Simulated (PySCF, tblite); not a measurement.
**C₄H₉F₃GeO: geometry, infrared bands and NMR shifts**

Wanted: the infrared bands and NMR shifts of C₄H₉F₃GeO (`CCCO[C](F)(F)[GeH2][F]`), by calculation.

Programs: tblite 0.8.0 and PySCF 2.14.0, with density-fitted response routines of our own. Each step states its level of theory. These are calculated values for one molecule in the gas phase, unless marked as measured. Atoms count from 0, in the outputs and in this text.

### Step 1. Starting geometry

18 atoms, charge 0, multiplicity 1; geometry from: force field or distance geometry start.

Bonds of the start (Å): C0–C1 1.52, C1–C2 1.55, C2–O3 1.41, O3–C4 1.43, C4–F5 1.38, C4–F6 1.38, C4–Ge7 1.95, Ge7–F8 1.76, C0–H9 1.12, C0–H10 1.12, C0–H11 1.12, C1–H12 1.10, C1–H13 1.11, C2–H14 1.12, C2–H15 1.12, Ge7–H16 1.55, Ge7–H17 1.54.

### Step 2. Geometry optimisation with GFN2-xTB

What the job is given:

```
{"job": {"kind": "relax", "xc": "GFN2-xTB", "basis": "xTB"}, "charge": 0, "multiplicity": 1}
C     -3.007600     0.651600    -0.367200
C     -1.598800     0.444500    -0.886600
C     -0.627800     0.094500     0.267800
O      0.658600    -0.081200    -0.275400
C      1.576900    -0.408400     0.767200
F      1.662900     0.619800     1.683300
F      1.229100    -1.584200     1.392300
Ge     3.337800    -0.645300    -0.038900
F      3.267200    -1.958800    -1.214200
H     -3.047400     1.493700     0.364000
H     -3.686600     0.898600    -1.220700
H     -3.397000    -0.270800     0.126800
H     -1.251900     1.367000    -1.375300
H     -1.590900    -0.388900    -1.621300
H     -0.650400     0.947000     0.997500
H     -1.001300    -0.830200     0.772300
H      3.759400     0.663500    -0.749600
H      4.358900    -1.006000     1.062000
```

On the command line:

```
> OMP_NUM_THREADS=1 python probes_run.py task.json out
```

This one command runs all jobs of the session in turn.

The log of the run:

```text
step      E/eV     max force
  0    -908.50934    3.108
  1    -908.79534    1.060
  2    -908.87374    0.984
  3    -908.89775    0.491
  4    -908.91637    0.291
  5    -908.92393    0.276
  6    -908.93365    0.294
  7    -908.93900    0.247
  8    -908.94444    0.219
  9    -908.94844    0.225
 10    -908.95125    0.129
 11    -908.95261    0.105
 12    -908.95367    0.097
 13    -908.95497    0.103
 14    -908.95644    0.121
 15    -908.95767    0.101
 16    -908.95845    0.064
 17    -908.95895    0.062
 18    -908.95942    0.069
 19    -908.95992    0.080
 20    -908.96050    0.080
 21    -908.96122    0.084
 22    -908.96219    0.107
 23    -908.96341    0.103
 24    -908.96467    0.107
 25    -908.96575    0.087
 26    -908.96668    0.086
 27    -908.96767    0.095
 28    -908.96871    0.090
 29    -908.96955    0.074
 30    -908.97010    0.051
 31    -908.97055    0.058
 32    -908.97110    0.080
 33    -908.97187    0.103
 34    -908.97275    0.086
 35    -908.97347    0.056
 36    -908.97394    0.043
 37    -908.97428    0.050
 38    -908.97457    0.054
 39    -908.97486    0.039
 40    -908.97511    0.039
 41    -908.97533    0.032
 42    -908.97555    0.039
 43    -908.97583    0.046
 44    -908.97620    0.049
 45    -908.97665    0.052
 46    -908.97707    0.041
 47    -908.97737    0.036
 48    -908.97757    0.030
 49    -908.97777    0.030
 50    -908.97797    0.033
 51    -908.97814    0.031
 52    -908.97826    0.024
 53    -908.97838    0.028
 54    -908.97852    0.034
 55    -908.97871    0.040
 56    -908.97891    0.044
 57    -908.97906    0.030
 58    -908.97914    0.020
 59    -908.97920    0.017
 60    -908.97926    0.025
 61    -908.97933    0.025
 62    -908.97940    0.021
 63    -908.97945    0.019
 64    -908.97949    0.012
 65    -908.97952    0.011
 66    -908.97954    0.011
 67    -908.97956    0.012
 68    -908.97957    0.011
 69    -908.97959    0.013
 70    -908.97960    0.011
 71    -908.97961    0.007
```

The steps of the relaxation: (not every step is listed)

```
step  energy from step 0 (eV)  largest force (eV/Å)
   0                   0.0000                3.1075
   1                  -0.2860                1.0603
   2                  -0.3644                0.9839
   3                  -0.3884                0.4911
   4                  -0.4070                0.2913
   5                  -0.4146                0.2764
   6                  -0.4243                0.2937
   7                  -0.4297                0.2466
   8                  -0.4351                0.2186
  13                  -0.4456                0.1027
  18                  -0.4501                0.0694
  23                  -0.4541                0.1026
  28                  -0.4594                0.0904
  33                  -0.4625                0.1034
  38                  -0.4652                0.0540
  43                  -0.4665                0.0461
  48                  -0.4682                0.0302
  53                  -0.4690                0.0279
  58                  -0.4698                0.0201
  63                  -0.4701                0.0192
  66                  -0.4702                0.0112
  67                  -0.4702                0.0115
  68                  -0.4702                0.0106
  69                  -0.4703                0.0132
  70                  -0.4703                0.0108
  71                  -0.4703                0.0067
```

Distances of close pairs at the start and the end, largest changes first:

| bond | before (Å) | after (Å) | change (Å) |
| --- | --- | --- | --- |
| O3–C4 | 1.427 | 1.330 | -0.098 |
| C4–Ge7 | 1.951 | 2.009 | +0.058 |
| Ge7–H16 | 1.548 | 1.500 | -0.048 |
| Ge7–H17 | 1.544 | 1.503 | -0.041 |
| C2–O3 | 1.407 | 1.442 | +0.035 |
| C0–H10 | 1.118 | 1.086 | -0.032 |
| C0–H11 | 1.116 | 1.087 | -0.029 |
| C0–H9 | 1.116 | 1.088 | -0.028 |

The next job starts from the end point, and lists it.

### Step 3. Harmonic vibrations with GFN2-xTB

What the job is given:

```
{"job": {"kind": "ir", "xc": "GFN2-xTB", "basis": "xTB"}, "charge": 0, "multiplicity": 1}
C     -2.986189     0.644569    -0.472324
C     -1.526376     0.436046    -0.853425
C     -0.684780     0.101708     0.367929
O      0.684611    -0.049389    -0.058148
C      1.571678    -0.384054     0.873979
F      1.630181     0.543800     1.889688
F      1.246640    -1.537227     1.534967
Ge     3.330457    -0.556615    -0.081724
F      3.017027    -1.852319    -1.193830
H     -3.085838     1.471127     0.227459
H     -3.575555     0.869843    -1.356814
H     -3.392590    -0.249871    -0.006140
H     -1.125887     1.338628    -1.317100
H     -1.436504    -0.378021    -1.573745
H     -0.736371     0.905626     1.111034
H     -1.019427    -0.834234     0.827874
H      3.605238     0.613501    -0.978520
H      4.474926    -1.076801     0.742962
```

The log of the run:

```text
mode    cm-1     km/mol
  1      14.7      4.65
  2      42.4      0.43
  3      51.3      0.82
  4      62.6      0.75
  5     106.3      4.43
  6     154.9      6.31
  7     168.3      2.95
  8     217.2      3.74
  9     226.5      0.04
 10     276.0     33.45
 11     285.8      4.62
 12     398.8     22.84
 13     436.2     59.05
 14     487.3      1.25
 15     497.6    134.78
 16     509.0     16.95
 17     566.8      5.78
 18     643.9    152.76
 19     726.1    197.47
 20     741.2     25.17
 21     794.2      5.19
 22     902.3     16.68
 23     907.8    218.61
 24     934.0      6.68
 25     989.2     37.76
 26    1042.2    140.89
 27    1095.0      7.22
 28    1143.0     20.16
 29    1150.1      4.55
 30    1156.7    236.96
 31    1227.4      2.96
 32    1265.9      0.53
 33    1300.2      4.95
 34    1360.3      0.09
 35    1415.1      1.69
 36    1469.3      0.37
 37    1491.1      0.69
 38    1499.3      4.61
 39    1502.1      3.41
 40    1935.2    146.86
 41    2012.2    451.98
 42    2924.8     24.16
 43    2940.7     21.58
 44    2993.5     24.41
 45    3004.4     19.02
 46    3038.0     45.94
 47    3041.9     35.46
 48    3052.1     26.05
```

The strongest bands and the atoms that carry them (share of the mass-weighted mode):

```
cm⁻¹  km/mol                      atoms
 498   134.8          F8 73 %, Ge7 20 %
 644   152.8         H16 48 %, H17 44 %
 726   197.5         H16 47 %, H17 46 %
 908   218.6  C4 68 %, F5 16 %, F6 11 %
1042   140.9  C4 51 %, O3 13 %, C2 11 %
1157   237.0           C4 50 %, O3 44 %
1935   146.9         H17 67 %, H16 32 %
2012   452.0         H16 67 %, H17 32 %
```

### Step 4. Nuclear shieldings: PBE0/pcSseg-1

Same as in step 3 but for these lines:

```diff
@@ -1,2 +1,2 @@
-{"job": {"kind": "ir", "xc": "GFN2-xTB", "basis": "xTB"}, "charge": 0, "multiplicity": 1}
+{"job": {"kind": "nmr", "xc": "PBE0", "basis": "pcSseg-1"}, "charge": 0, "multiplicity": 1}
 C     -2.986189     0.644569    -0.472324
```

Level: GIAO PBE0/pcSseg-1 NMR shielding, non-relativistic, gas phase.

The log of the run:

```text
coarse grid: 71464 points
cycle   1  E = -2608.3163701966  dE =  3.773e-01  |g| = 1.344e+00  |ddm| = 3.762e+00
cycle   2  E = -2607.9958220628  dE =  3.205e-01  |g| = 1.956e+00  |ddm| = 1.736e+00
cycle   3  E = -2608.5357611422  dE = -5.399e-01  |g| = 2.458e-01  |ddm| = 1.177e+00
cycle   4  E = -2608.5436834018  dE = -7.922e-03  |g| = 8.434e-02  |ddm| = 1.749e-01
cycle   5  E = -2608.5445673586  dE = -8.840e-04  |g| = 1.769e-02  |ddm| = 4.928e-02
cycle   6  E = -2608.5446115679  dE = -4.421e-05  |g| = 5.577e-03  |ddm| = 1.149e-02
cycle   7  E = -2608.5446156319  dE = -4.064e-06  |g| = 6.650e-04  |ddm| = 3.301e-03
final grid: 152240 points
cycle   8  E = -2608.5445173928  dE = -8.152e-08  |g| = 8.063e-04  |ddm| = 1.969e-03
cycle   9  E = -2608.5445172890  dE =  1.038e-07  |g| = 1.182e-03  |ddm| = 1.140e-03
cycle  10  E = -2608.5445174915  dE = -2.026e-07  |g| = 7.664e-05  |ddm| = 6.439e-04
cycle  11  E = -2608.5445174924  dE = -9.131e-10  |g| = 2.223e-05  |ddm| = 6.167e-05
converged SCF energy = -2608.5445174924

GIAO shielding tensors (ppm)
atom      isotropic    diamagn.    paramagn.     s11        s22        s33       span
  0 C      175.742     245.924     -70.182    168.773    169.696    188.756     19.984
  1 C      160.902     248.133     -87.231    146.242    164.704    171.761     25.519
  2 C      120.203     248.555    -128.351     88.080    109.231    163.299     75.220
  3 O      209.463     401.844    -192.381    165.692    200.368    262.330     96.638
  4 C       53.127     240.913    -187.785     40.073     58.142     61.166     21.093
  5 F      262.627     477.234    -214.607    142.061    299.544    346.277    204.216
  6 F      261.779     477.006    -215.227    146.391    295.328    343.619    197.229
  7 Ge    1349.431    2751.593   -1402.163   1230.746   1350.854   1466.691    235.945
  8 F      425.998     476.296     -50.298    397.684    401.746    478.563     80.879
  9 H       30.863      28.782       2.082     26.337     29.065     37.187     10.850
 10 H       30.364      26.924       3.441     25.707     27.529     37.858     12.151
 11 H       30.856      28.831       2.025     26.294     29.128     37.145     10.851
 12 H       29.927      32.297      -2.370     24.986     30.086     34.710      9.724
 13 H       29.820      32.318      -2.498     24.824     30.006     34.630      9.807
 14 H       27.630      33.036      -5.406     21.832     29.166     31.892     10.059
 15 H       27.549      33.174      -5.625     21.802     29.139     31.704      9.902
 16 H       26.387      27.220      -0.833     20.662     21.342     37.157     16.495
 17 H       26.275      25.759       0.516     19.898     21.304     37.624     17.726
```

Wall time 79 s (1 thread of Arm Neoverse N1, shared host); peak memory 1.1 GiB.

Shifts follow as δ = σ(reference) − σ, with reference shieldings (ppm) from runs at the same level and on the same kind of geometry: 1H TMS 31.72, 13C TMS 186.9, 19F CFCl3 170.9, 17O H2O 336.1, 73Ge GeMe4 1331. The references are single molecules in the gas phase, so shifts against H2O, NH3, PH3, H3PO4 or CFCl3 are not on the usual liquid scales and can be off by tens of ppm. Atoms listed in one row are averaged.

```
       atoms                                              environment  σ (ppm)  δ (ppm)
          C4  fully substituted sp3 carbon bonded to 2 F and Ge and O     53.1    133.8
          C2                                      sp3 CH2 bonded to O    120.2     66.7
          C1                                                  sp3 CH2    160.9     26.0
          C0                                            methyl carbon    175.7     11.2
    H16, H17                   hydrogen on a germanium bonded to C, F    26.33     5.39
    H14, H15                       hydrogen on an sp3 CH2 bonded to O    27.59     4.13
    H12, H13                                   hydrogen on an sp3 CH2    29.87     1.84
H9, H10, H11                              hydrogen on a methyl carbon    30.69     1.02
          O3                                             ether oxygen    209.5    126.6
      F5, F6                                  fluorine of a CF2 group    262.2    -91.3
          F8                                    fluorine bonded to Ge    426.0   -255.1
         Ge7                            germanium bonded to C, F, 2 H     1349      -18
```

The run also stored atomic charges by several schemes (e):

```
 atoms  Mulliken    IAO  Hirshfeld  ESP fit
    C0     -0.29  -0.42      -0.11    -0.41
    C1     -0.28  -0.25      -0.07     0.13
    C2      0.04  -0.07       0.01     0.24
    O3     -0.51  -0.36      -0.12    -0.41
    C4      0.47   0.48       0.16     0.33
F5, F6     -0.31  -0.31      -0.12    -0.20
   Ge7      0.84   0.96       0.43     0.53
    F8     -0.50  -0.54      -0.26    -0.33
```

Mayer bond orders: C0–C1 1.05, C1–C2 1.04, C2–O3 0.82, O3–C4 1.06, C4–F5 0.88, C4–F6 0.89, C4–Ge7 0.74, Ge7–F8 0.81.

### Step 5. Outcome

| quantity | value |
| --- | --- |
| strongest single infrared mode (GFN2-xTB) | 2012 cm⁻¹, 452 km/mol |
| zero-point energy (GFN2-xTB) | 77.5 kcal/mol |
| 13C shifts against TMS (PBE0/pcSseg-1) | 133.8, 66.7, 26.0, 11.2 ppm |
| 1H shifts against TMS (PBE0/pcSseg-1, means over atoms taken as alike) | 5.39, 4.13, 1.84, 1.02 ppm |
| 17O shifts against H2O (PBE0/pcSseg-1) | 126.6 ppm |
| 19F shifts against CFCl3 (PBE0/pcSseg-1, means over atoms taken as alike) | -91.3, -255.1 ppm |
| 73Ge shifts against GeMe4 (PBE0/pcSseg-1) | -18 ppm |

**Reading.** Relaxing lowered the energy by 0.470 eV in 71 steps; the close pair that moved most is O3–C4, from 1.427 to 1.330 Å. No mode is imaginary among the 48: a minimum at this level. The strongest single mode, at 2012 cm⁻¹, moves mainly H16. GFN2-xTB is a fitted tight-binding method: band positions and strengths are rough. Its intensities can rank the bands wrongly. At PBE0/pcSseg-1: The largest span, 236 ppm, is at Ge7, where the paramagnetic term is -1402 ppm. Spin-orbit coupling is left out, which matters for shieldings and couplings at and beside the heavy atoms.
